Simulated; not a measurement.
# Ni2F: a trial structure relaxed, part 3 of 4

Where does Ni2F go from the start given, anti-tetragonal zirconia type (P4_2/nmc, No. 137)?

DFT PBE, scalar-relativistic, plane waves, PAW. Earlier steps stand in the parts before.

### 4 Full relaxation

Contents of input.yaml:

```yaml
crystal:
  lattice:
    - [2.5999100273, 0.0, 0.0]
    - [0.0, 2.5999100273, 0.0]
    - [0.0, 0.0, 9.952894562]
  atoms:
    - { symbol: Ni, position: [0.0, 0.5, 0.169324096], spin: 1.07 }
    - { symbol: Ni, position: [0.0, 0.5, 0.669324096], spin: 1.07 }
    - { symbol: Ni, position: [0.5, 0.0, 0.330675904], spin: 1.07 }
    - { symbol: Ni, position: [0.5, 0.0, 0.830675904], spin: 1.07 }
    - { symbol: F, position: [0.0, 0.0, 0.0] }
    - { symbol: F, position: [0.5, 0.5, 0.5] }
basis:
  ecutwfc: 420
kpoints:
  mp_grid: { grid: [14, 14, 4] }
hamiltonian:
  xc: pbe
scf:
  occupations: { method: gaussian, width: 0.1 }
output:
  forces: true
  stress: true
  eigenvalues: true
  populations: true
magnetization:
  spin_polarized: true
relax:
  adjacent_minimum: "off"
  f_tol: 0.01
  max_steps: 80
  cell: { stress_tol: 0.05 }
```

On the command line:

```console
dft run input.yaml --threads 1 --pin off --max-ram 2560MiB --backend cpu --events-out ev --progress --plain --runs-dir out
```

Output:

```text
Warning: RAYON_NUM_THREADS=1 ignored (pool sized by the plan → 1); use --threads N
Engine: dft, x86_64-unknown-linux-gnu
Pseudopotentials: kind: paw
Pseudopotential: Ni, paw, valence charge 18, recommended cutoff 420 eV (normal), Ni.paw
Pseudopotential: F, paw, valence charge 7, recommended cutoff 420 eV (normal), F.paw
Functional definition: PBE
  parameter kappa = 0.804
  parameter beta = 0.06672455060314922
  exchange = pbe_x(kappa = kappa, mu = beta*pi^2/3)
  correlation = pbe_c(beta = beta)
Crystal: 6 atoms, lattice volume = 67.277 Å³
Basis set: ecut = 420 eV, 1341 PW (Γ), exchange–correlation on 36×36×144 points (8 copies of the dense FFT grid, shifted against one another)
Bands: 55, of which v1, the nominal top of the filled ones, is band 43 counted from 1 (42 counted from 0)
Symmetry: 16 space group operations
Space group: P42/nmc (ITA 137), of the structure as read, at distance tolerance 4.1e-5 Å
Magnetic group: BNS 137.507 (UNI 1167), of the structure as read, at distance tolerance 4.1e-5 Å
k-points: 108 of 784
Non-local potential: Ni, projectors of the file, l = 0: 3, l = 1: 2, l = 2: 3, l = 3: 1
Non-local potential: F, projectors of the file, l = 0: 2, l = 1: 2, l = 2: 1
PAW form: soft (Blöchl's): semilocal exchange-correlation on the pseudo side does not see the compensation charge
PAW one-centre angular grid: Ni, 590 points (default); XC on 64 Gauss nodes
PAW one-centre angular grid: F, 110 points (default); XC on 64 Gauss nodes
Initial density: superposition of atomic densities (chi_scale 0.1, normalization cell, long waves 17 % of neutral atoms (reshape's long-wave potential 1.17 eV rms, cloud 1.81 Å wide))
Starting moments: Σ|m| = 4.28 μB on 4 of 6 sites
Initial wavefunctions: pseudopotential atomic-orbital guess
Functional: x = pbe(κ = 0.804, μ = 0.2195149727645171), c = pbe(β = 0.06672455060314922)
SCF iter   1: F=—  HF=-25005.419207 eV  |F-HF|=—  |Δ(HF+E_count)|=         —  Δρ=4.39e-1 (↑3.28e-1 ↓4.39e-1)  dr2=5.39e2  dr2_m=5.89e0  M=0.751 μB ∫|m|=0.832 μB  β_m=0.30  ethr=3.10e-3  ⟨swp⟩=7.2  Hψ=48403  notcnv=0  defer=57
Mixer restart at iter 1: flushing history
preconditioner: auto → Kerker (q_TF=auto, 2.842 Å⁻¹)  [metal: Δε(μ)=0.010 eV  Ē_g=11.031 eV  σ=0.100 eV  W_gap=0.06  n_scr=28 (ndim 8)  ℏωp=33.3 eV  f_vac=0.006  D(μ)=3.10/eV (n_scr^D=28)]
spin=Collinear: Kerker preconditioning applied to the charge; magnetization (m = ρ↑ − ρ↓) channel mixes plain (no charge-response kernel on spin).
SCF iter   2: F=—  HF=-24982.906039 eV  |F-HF|=—  |Δ(HF+E_count)|=    2.25e1  Δρ=8.53e-2 (↑7.60e-2 ↓8.53e-2)  dr2=2.34e1  dr2_m=2.45e-1  M=3.543 μB ∫|m|=3.658 μB  β_m=0.29  ethr=3.10e-3  ⟨swp⟩=4.5  Hψ=33868  notcnv=0  defer=1134
SCF iter   3: F=—  HF=-24978.482842 eV  |F-HF|=—  |Δ(HF+E_count)|=    4.42e0  Δρ=5.08e-2 (↑4.81e-2 ↓5.08e-2)  dr2=2.11e1  dr2_m=1.94e-1  M=3.443 μB ∫|m|=3.589 μB  β_m=0.39  ethr=3.10e-3  ⟨swp⟩=3.6  Hψ=24113  notcnv=0  defer=1024
SCF iter   4: F=—  HF=-24975.036397 eV  |F-HF|=—  |Δ(HF+E_count)|=    3.45e0  Δρ=2.61e-2 (↑2.61e-2 ↓2.41e-2)  dr2=7.52e0  dr2_m=3.13e-2  M=3.468 μB ∫|m|=3.700 μB  β_m=0.46  ethr=3.10e-3  ⟨swp⟩=2.9  Hψ=21241  notcnv=0  defer=1073
SCF iter   5: F=—  HF=-24972.728408 eV  |F-HF|=—  |Δ(HF+E_count)|=    2.31e0  Δρ=2.39e-2 (↑2.39e-2 ↓2.35e-2)  dr2=1.39e0  dr2_m=1.18e-1  M=3.560 μB ∫|m|=3.890 μB  β_m=0.73  ethr=3.10e-3  ⟨swp⟩=3.1  Hψ=21551  notcnv=0  defer=1019
SCF iter   6: F=—  HF=-24972.797026 eV  |F-HF|=—  |Δ(HF+E_count)|=   6.86e-2  Δρ=1.48e-2 (↑9.79e-3 ↓1.48e-2)  dr2=1.69e-1  dr2_m=5.58e-2  M=3.789 μB ∫|m|=4.123 μB  β_m=0.75  ethr=1.61e-3  ⟨swp⟩=3.4  Hψ=20428  notcnv=0  defer=969
SCF iter   7: F=—  HF=-24972.795776 eV  |F-HF|=—  |Δ(HF+E_count)|=         —  Δρ=6.82e-3 (↑6.82e-3 ↓5.37e-3)  dr2=3.56e-2  dr2_m=1.47e-2  M=3.977 μB ∫|m|=4.328 μB  β_m=0.75  ethr=1.96e-4  ⟨swp⟩=2.2  Hψ=19776  notcnv=0  defer=972
SCF iter   8: F=—  HF=-24972.798223 eV  |F-HF|=—  |Δ(HF+E_count)|=   2.45e-3  Δρ=3.01e-3 (↑3.01e-3 ↓1.77e-3)  dr2=1.08e-2  dr2_m=1.12e-3  M=3.959 μB ∫|m|=4.313 μB  β_m=0.87  ethr=4.14e-5  ⟨swp⟩=1.1  Hψ=13327  notcnv=0  defer=958
SCF iter   9: F=—  HF=-24972.797747 eV  |F-HF|=—  |Δ(HF+E_count)|=   4.76e-4  Δρ=6.26e-4 (↑4.89e-4 ↓6.26e-4)  dr2=5.49e-4  dr2_m=6.74e-5  M=3.951 μB ∫|m|=4.309 μB  β_m=0.94  ethr=1.25e-5  ⟨swp⟩=2.2  Hψ=17101  notcnv=0  defer=958
SCF iter  10: F=—  HF=-24972.798364 eV  |F-HF|=—  |Δ(HF+E_count)|=   6.16e-4  Δρ=4.93e-4 (↑4.93e-4 ↓2.76e-4)  dr2=2.66e-4  dr2_m=4.06e-5  M=3.957 μB ∫|m|=4.317 μB  β_m=0.97  ethr=6.38e-7  ⟨swp⟩=2.0  Hψ=16998  notcnv=0  defer=958
SCF iter  11: F=—  HF=-24972.798356 eV  |F-HF|=—  |Δ(HF+E_count)|=   7.31e-6  Δρ=9.39e-5 (↑5.23e-5 ↓9.39e-5)  dr2=5.32e-6  dr2_m=8.75e-7  M=3.954 μB ∫|m|=4.315 μB  β_m=0.95  ethr=3.09e-7  ⟨swp⟩=2.0  Hψ=16831  notcnv=0  defer=958
SCF iter  12: F=—  HF=-24972.798242 eV  |F-HF|=—  |Δ(HF+E_count)|=   1.14e-4  Δρ=5.26e-5 (↑1.70e-5 ↓5.26e-5)  dr2=1.81e-6  dr2_m=2.89e-7  M=3.954 μB ∫|m|=4.315 μB  β_m=0.97  ethr=6.19e-9  ⟨swp⟩=2.4  Hψ=19342  notcnv=0  defer=958
SCF iter  13: F=—  HF=-24972.798243 eV  |F-HF|=—  |Δ(HF+E_count)|=   5.80e-7  Δρ=9.37e-6 (↑9.37e-6 ↓8.00e-6)  dr2=1.06e-7  dr2_m=4.87e-9  M=3.954 μB ∫|m|=4.315 μB  β_m=0.96  ethr=2.11e-9  ⟨swp⟩=2.0  Hψ=17046  notcnv=0  defer=958
SCF iter  14: F=-24972.798243 eV  HF=-24972.798243 eV  |F-HF|=8.39e-8  |Δ(HF+E_count)|=   6.03e-8  Δρ=8.37e-6 (↑4.33e-6 ↓8.37e-6)  dr2=7.91e-8  dr2_m=3.73e-9  M=3.954 μB ∫|m|=4.314 μB  ethr=1.16e-10  ⟨swp⟩=10.2  Hψ=62330  notcnv=0
SCF 1 converged in 14 iterations: F = -24972.798243 eV  dr2 = 7.91e-8
relax step   1: F+E_penalty+E_count = -24972.79824261 eV  Δ(F+E_penalty+E_count) = +0.000e0 eV  max|allowed force component| = 1.188e-2 eV/Å  Δτ_max = 0.0000 Å  P = +0.103 GPa  Ω = 67.277 Å³  (14 SCF iters, dr2 threshold 1.00e-7 eV, accepted)
[... 15 lines left out ...]
relax step   2: F+E_penalty+E_count = -24972.79819022 eV  Δ(F+E_penalty+E_count) = +5.239e-5 eV  max|allowed force component| = 8.818e-3 eV/Å  Δτ_max = 0.0003 Å  P = +0.052 GPa  Ω = 67.310 Å³  energy of the carried Pulay correction = -8.587e-5 eV  (8 SCF iters, dr2 threshold 3.41e-8 eV, accepted)
[... 12 lines left out ...]
relax step   3: F+E_penalty+E_count = -24972.79811641 eV  Δ(F+E_penalty+E_count) = +7.380e-5 eV  max|allowed force component| = 2.638e-3 eV/Å  Δτ_max = 0.0009 Å  P = +0.018 GPa  Ω = 67.348 Å³  energy of the carried Pulay correction = -1.830e-4 eV  (8 SCF iters, dr2 threshold 9.64e-9 eV, accepted)
[... 10 lines left out ...]
relax step   4: F+E_penalty+E_count = -24972.79833358 eV  Δ(F+E_penalty+E_count) = -2.172e-4 eV  max|allowed force component| = 2.655e-3 eV/Å  Δτ_max = 0.0000 Å  P = +0.023 GPa  Ω = 67.348 Å³  stress off target by 5.13e-2 GPa  SCF on the basis re-selected at this cell (its energy is not comparable with the rows above)  (6 SCF iters)
[... 13 lines left out ...]
relax step   5: F+E_penalty+E_count = -24972.79823447 eV  Δ(F+E_penalty+E_count) = +9.912e-5 eV  max|allowed force component| = 1.231e-3 eV/Å  Δτ_max = 0.0000 Å  P = -0.029 GPa  Ω = 67.384 Å³  energy of the carried Pulay correction = -1.083e-4 eV  (8 SCF iters, dr2 threshold 6.58e-9 eV, accepted)
[... 10 lines left out ...]
relax step   6: F+E_penalty+E_count = -24972.79834796 eV  Δ(F+E_penalty+E_count) = -1.135e-4 eV  max|allowed force component| = 1.238e-3 eV/Å  Δτ_max = 0.0000 Å  P = -0.028 GPa  Ω = 67.384 Å³  stress off target by 3.91e-2 GPa  SCF on the basis re-selected at this cell (its energy is not comparable with the rows above)  (7 SCF iters)
basis re-selected at this cell: Δ(F+E_penalty+E_count) = -1.135e-4 eV, ΔP = +0.001 GPa vs the last step (what re-selecting the basis moved, of the pressure what is left beyond the Pulay correction that the steps carried, after the strain that the cell walked since its last selection, with what the two solves' SCF thresholds leave and, on support functions, any second-order correction that the steps lacked; it is no measure of the basis error at this ecutwfc). This SCF's stress stands 3.91e-2 GPa from its target on what of the cell is left free (relax.cell.stress_tol is 5.00e-2 GPa) and its largest allowed force component is 1.24e-3 eV/Å (relax.f_tol is 1.00e-2 eV/Å): within both
an SCF from antiferromagnetic starting moments (-1.07, 1.07, -1.07, 1.07, 0.00, 0.00 Bohr magnetons, atom by atom) was not made, so that it is not known whether that order lies lower: the deck asks for what bars it, or types moments that do (magnetization.spin_polarized, in the input reference, names some of the keys), or the run goes by scf.lower_state_search: light, the default, which as a rule tries one only behind a close that has lost an order of both signs, or on which an open d or half-filled 4f shell of a PAW file has lost a moment that was set nearer to Hund's than to what is left; or, under a Hubbard U, one that names an f shell that the input leaves bare beside given moments, or a larger moment for a shell of low spin that is given one. standard, with a start from the atoms, tries one behind each close (in a relaxation, ahead of its steps or at their end). To set out from that order, type those moments (crystal.atoms[].spin; where shells were raised to Hund's moment, beside crystal.symmetry.detect: false) under scf.lower_state_search: light. The bands of the close that named these starting moments, or of the one ahead of a search that led to it (under cold or Methfessel-Paxton smearing those of the Gaussian ahead of it) read a cost of +16.16 meV for the turn to them, carried on from a small turn (+16.16 by the pairs of d shells alone)
SCF converged after 7 iterations
Magnetization: 3.9577 μB (44.9788 up, 41.0212 down)
Absolute magnetization: 4.3211 μB (∫|ρ↑−ρ↓|, with the PAW one-centre terms)
Spin contamination: 0.0441 ħ² per cell (⟨S²⟩ above its minimum at these occupations)
Per-site moments (μB) at R_I (Å): [(0.9776672617261802, 0.8783732577181887), (0.9776672617261799, 0.878373257718189), (0.977667261726181, 0.878373257718189), (0.9776672617261806, 0.8783732577181874), (0.07954508780000198, 0.8783732577181874), (0.07954508780000195, 0.878373257718189)]
Free energy (F): -24972.798348 eV
Harris-Foulkes:  -24972.798348 eV  (|F-HF|=3.64e-12)
Internal energy: -24972.744146 eV  (E = F + TS)
E sigma→0 (E₀):  -24972.771247 eV
Entropy (-TS):   -0.054202 eV (-9.034 meV/atom)
Fermi energy:    12.786729 eV
--- Per-component energies (eV) ---
  E_band       = -1490.852558
  E_kinetic    = 1533.147730
  E_local      = -17228.398953  (includes V_loc(G=0)·N_el)
  E_nonlocal   = 2709.926436
  E_hartree    = 7191.601747
  E_xc         = -491.841440
  E_vxc        = -632.605921  (∫ρ·V_xc dr)
  E_paw        = -6933.038016  (= ΣΔE_a)
  E_vpaw       = -2256.131253  (= ΣTr[D̂ρ^β])
  E_aug_tail   = 0.005943  (compensation charges beyond the density's cutoff)
  E_ewald      = -11754.147591
  E_smearing   = -0.054202  (= −TS)
  E_closure    = -0.000000  (closes the sum)
  Σ components = -24972.798348   (vs F -24972.798348, Δ=0.00e0)
--- Forces (eV/Å), atoms counted from 1 ---
  atom   1  Ni     0.00000000     0.00000000     0.00123772
  atom   2  Ni    -0.00000000     0.00000000     0.00123772
  atom   3  Ni     0.00000000     0.00000000    -0.00123772
  atom   4  Ni    -0.00000000     0.00000000    -0.00123772
  atom   5  F      0.00000000     0.00000000     0.00000000
  atom   6  F      0.00000000     0.00000000     0.00000000
  max |Σ_I F_I| component: 3.47e-17 eV/Å
--- Stress (GPa, compression-positive) ---
       -0.021850       0.000000       0.000000
        0.000000      -0.021850       0.000000
        0.000000       0.000000      -0.039078
  P = ⅓ Tr σ = -0.0276 GPa (-0.276 kbar)
--- Band table (eV; the first three rows and the last of 216) ---
  k-point 0 ↑: bands = ["-90.9780", "-90.9779", "-90.9494", "-90.9494", "-51.4410", "-51.4402", "-51.3365", "-51.3357", "-51.3327", "-51.3327", "-51.3295", "-51.3295", "-51.2726", "-51.2726", "-51.2698", "-51.2698", "-11.6243", "-11.6160", "4.1790", "5.2586", "6.2040", "8.2177", "8.2177", "8.2357", "8.2924", "8.2924", "8.7185", "8.8205", "9.0655", "9.4904", "10.2342", "10.5116", "10.5116", "10.5528", "10.8787", "10.8787", "11.2726", "11.2752", "11.4275", "11.5808", "11.5808", "11.5990", "11.8615", "11.8644", "11.9426", "11.9426", "14.0208", "17.5450", "17.9746", "22.8028", "25.5039", "27.7870", "27.7870", "28.2000", "28.2000"]
[... 3 lines left out ...]
--- Relaxed structure (4 steps of the walk, 4 accepted, 2 SCFs on fresh bases) ---
  F+E_penalty+E_count = -24972.79834796 eV   max|allowed force component| = 1.238e-3 eV/Å   (the final SCF, on the basis selected at the relaxed cell)
  cell:  # Å, volume = 67.3843 Å³
    - [2.602858040969121, -7.694672524567977e-36, 0.0]
    - [-7.694672524567977e-36, 2.602858040969121, 0.0]
    - [0.0, 0.0, 9.946212790642647]
  atoms:
    - { symbol: Ni, position: [-2.254615903838771e-36, 0.5000000000000001, 0.16945172742710377] }
    - { symbol: Ni, position: [1.7964586613474703e-36, 0.5000000000000001, 0.6694517274271039] }
    - { symbol: Ni, position: [0.5000000000000001, -3.6170308617734294e-37, 0.33054827257289626] }
    - { symbol: Ni, position: [0.5000000000000001, -1.085109258532026e-37, 0.8305482725728967] }
    - { symbol: F, position: [-7.71633250511665e-37, 2.5319216032414018e-37, 3.631111752571555e-21] }
    - { symbol: F, position: [0.5000000000000001, 0.5000000000000001, 0.5000000000000001] }
--- Löwdin populations: 6 sites ---
  site symbol       q [e]    m [muB]
     0     Ni     17.5128     0.9715
     1     Ni     17.5128     0.9715
     2     Ni     17.5128     0.9715
     3     Ni     17.5128     0.9715
     4      F      7.6100     0.0911
     5      F      7.6100     0.0911
  spilling = 0.008473 (of n_electrons = 86.000000)
```

Wall time 2.9 min (1 thread of Intel Xeon 6975P-C (Granite Rapids), shared host); peak memory 0.81 GiB.

Step by step:

| step | E - E(step 1) (eV/cell) | largest force component (eV/Å) | pressure (GPa) | volume (Å³) |
| --- | --- | --- | --- | --- |
| 1 | 0.0000 | 0.0119 | 0.10 | 67.28 |
| 2 | 0.0001 | 0.0088 | 0.05 | 67.31 |
| 3 | 0.0001 | 0.0026 | 0.02 | 67.35 |
| 4 | -0.0001 | 0.0027 | 0.02 | 67.35 |
| 5 | 0.0000 | 0.0012 | -0.03 | 67.38 |
| 6 | -0.0001 | 0.0012 | -0.03 | 67.38 |

Step 1 is the start. Steps 4, 6 each repeat the geometry before them on a plane-wave basis chosen anew, so the energy can jump there without any move.

|  | before | after | change |
| --- | --- | --- | --- |
| a (Å) | 2.600 | 2.603 | +0.1 % |
| b (Å) | 2.600 | 2.603 | +0.1 % |
| c (Å) | 9.953 | 9.946 | -0.1 % |
| volume (Å³/atom) | 11.21 | 11.23 | +0.2 % |
| shortest distance (Å) | 2.128 | 2.129 | 0.0 % |
| space group (0.01 Å) | P4_2/nmc | P4_2/nmc | same |

Forces and stress were held to the start's 16 operations: a distortion of lower symmetry was not tested.

By site:

```tsv
atom	moment in the atom's sphere (μB)	Löwdin electrons
Ni1	0.98	17.51
Ni2	0.98	17.51
Ni3	0.98	17.51
Ni4	0.98	17.51
F5	0.08	7.61
F6	0.08	7.61
```

The Löwdin counts miss 0.73 of the 86 electrons, which the atomic orbitals do not span, so they are no charges.

(Continued in part 4 of 4.)
